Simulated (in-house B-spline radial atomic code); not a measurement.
**Pu¹⁶⁺: ionisation energy by several methods**

An exercise on one series of results from a longer session: the logs are not shown, and one member is left open.

Program: in-house B-spline radial atomic code version 1. Level of theory: scalar-relativistic (X2C), several functionals, spin-polarised; spherical all-electron atom at the radial basis limit. These are calculated values, not measurements, unless marked.

## Starting point

```
element       : plutonium (Z = 94)
charge        : +16
electrons     : 78
configuration : [Xe] 4f14 5d10
nucleus       : Fermi, rms radius 5.895 fm
```

Outer shells as boxes (Hund's rule):

[Xe] 4f14 5d10
```
[Xe] core
4f [↑↓][↑↓][↑↓][↑↓][↑↓][↑↓][↑↓]
5d [↑↓][↑↓][↑↓][↑↓][↑↓]
```

Where spins are not typed, each open shell is filled with up spins first.

Set-up of the first run:

Settings, as recorded:

```ini
Z = 94
electrons = 78.0
configuration = [Xe] 4f14 5d10
hamiltonian = x2c
method = optx,lyp
spin_polarised = True
nucleus = fermi
rms_radius = 5.8948
mass_number = 244
atomic_mass = 244.064204401
speed_of_light = 137.035999084
```

Steps of the session up to this table: OLYP, a GGA; PBE, a GGA; BLYP, a GGA; M06-L, a meta-GGA; RPBE, a GGA.

One table of the session follows, with a row left open; its other results are not shown here.

| method | ΔSCF (eV) |
| --- | --- |
| OLYP | ? |
| PBE | 394.08 |
| BLYP | 393.69 |
| RPBE | 394.06 |
| M06-L | 395.64 |

**Question.** Estimate the row for OLYP.

The run gave: ΔSCF (eV): 395.22. In the column «ΔSCF (eV)» it lies between PBE (394.08) and M06-L (395.64).

Members of this set that are not shown: 2 used exact exchange with fractional occupations of an open shell, which is unsound here.

To keep in mind: Meta-GGA runs start from a PBE run whose iterations are not counted. Relativistic terms that these runs lack, spin-orbit coupling above all, can be far larger than the gaps between close methods, so the nearest may be so by luck. Spin-orbit coupling is left out.

Time and hardware: 5 timed runs behind this needed 0.36 to 3.3 s of wall time each (median 0.38 s), on one thread (processor not recorded).
